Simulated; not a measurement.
**A two-dimensional sheet of SnTeSe of the 1T type: a line through an energy map**

Program: an electronic-structure code. Level of theory: DFT PBE+D3(BJ), scalar-relativistic, plane waves, PAW. These are calculated values, not measurements.

### 1 The structure to begin with

The structure is trigonal, space group P3m1 (No. 156). Conventional cell: a = 4.092 Å, b = 4.092 Å, c = 32.000 Å, α = 90.00°, β = 90.00°, γ = 120.00°. Sn (site symmetry 3m) has 3 Se at 2.79 Å and 3 Te at 2.95 Å as nearest neighbours. Around Se (site symmetry 3m) lie 3 Sn at 2.79 Å. Around Te (site symmetry 3m) lie 3 Sn at 2.95 Å.

As a file:

```cif
data_structure
_symmetry_space_group_name_H-M 'P3m1'
_symmetry_Int_Tables_number 156
_cell_length_a 4.0920
_cell_length_b 4.0920
_cell_length_c 32.0000
_cell_angle_alpha 90.000
_cell_angle_beta 90.000
_cell_angle_gamma 120.000
_cell_volume 464.04
loop_
_atom_site_label
_atom_site_type_symbol
_atom_site_symmetry_multiplicity
_atom_site_Wyckoff_symbol
_atom_site_fract_x
_atom_site_fract_y
_atom_site_fract_z
_atom_site_occupancy
Sn1 Sn 1 a 0.00000 0.00000 0.50280 1
Se1 Se 1 b 0.33333 0.66667 0.54918 1
Te1 Te 1 c 0.66667 0.33333 0.44778 1
```


### 2 The scan

Atoms count from 1 in the order of the input.

The lattice constant and the thickness of a sheet are varied, nothing relaxed.

The axes are (1) lattice constant a of the sheet (both vectors scaled alike): 7 values from 3.777 to 4.092 Å; (2) thickness: height of Se2 above Te3, all heights scaled alike: 7 values from 3.245 to 3.601 Å.

Nothing else is relaxed. Points are written as (first, second).

### 3 The run at (4.092 Å, 3.245 Å)

The sheet is isolated along c: the input cuts the Coulomb interaction between periodic copies.

Input file input.yaml:

```yaml
crystal:
  lattice:
    - [4.092, 0.0, 0.0]
    - [-2.046, 3.5437759523, 0.0]
    - [0.0, 0.0, 32.0]
  atoms:
    - { symbol: Sn, position: [0.0, 0.0, 0.5028021147] }
    - { symbol: Se, position: [0.3333333333, 0.6666666667, 0.5491833537] }
    - { symbol: Te, position: [0.6666666667, 0.3333333333, 0.4477771037] }
  periodic: [true, true, false]
basis:
  ecutwfc: 420
kpoints:
  mp_grid: { grid: [12, 12, 1] }
hamiltonian:
  xc: pbe
  dispersion: d3bj
scf:
  occupations: { method: gaussian, width: 0.1 }
output:
  forces: true
  stress: true
  eigenvalues: true
```

On the command line:

```sh
$ dft run input.yaml --threads 1 --pin off --max-ram 3072MiB --backend cpu --events-out ev --progress --plain --runs-dir out
```

What time and memory should one allow on 1 thread of Intel Xeon Platinum 8488C (Sapphire Rapids), shared host?

About 17 s, with a peak of 0.71 GiB.
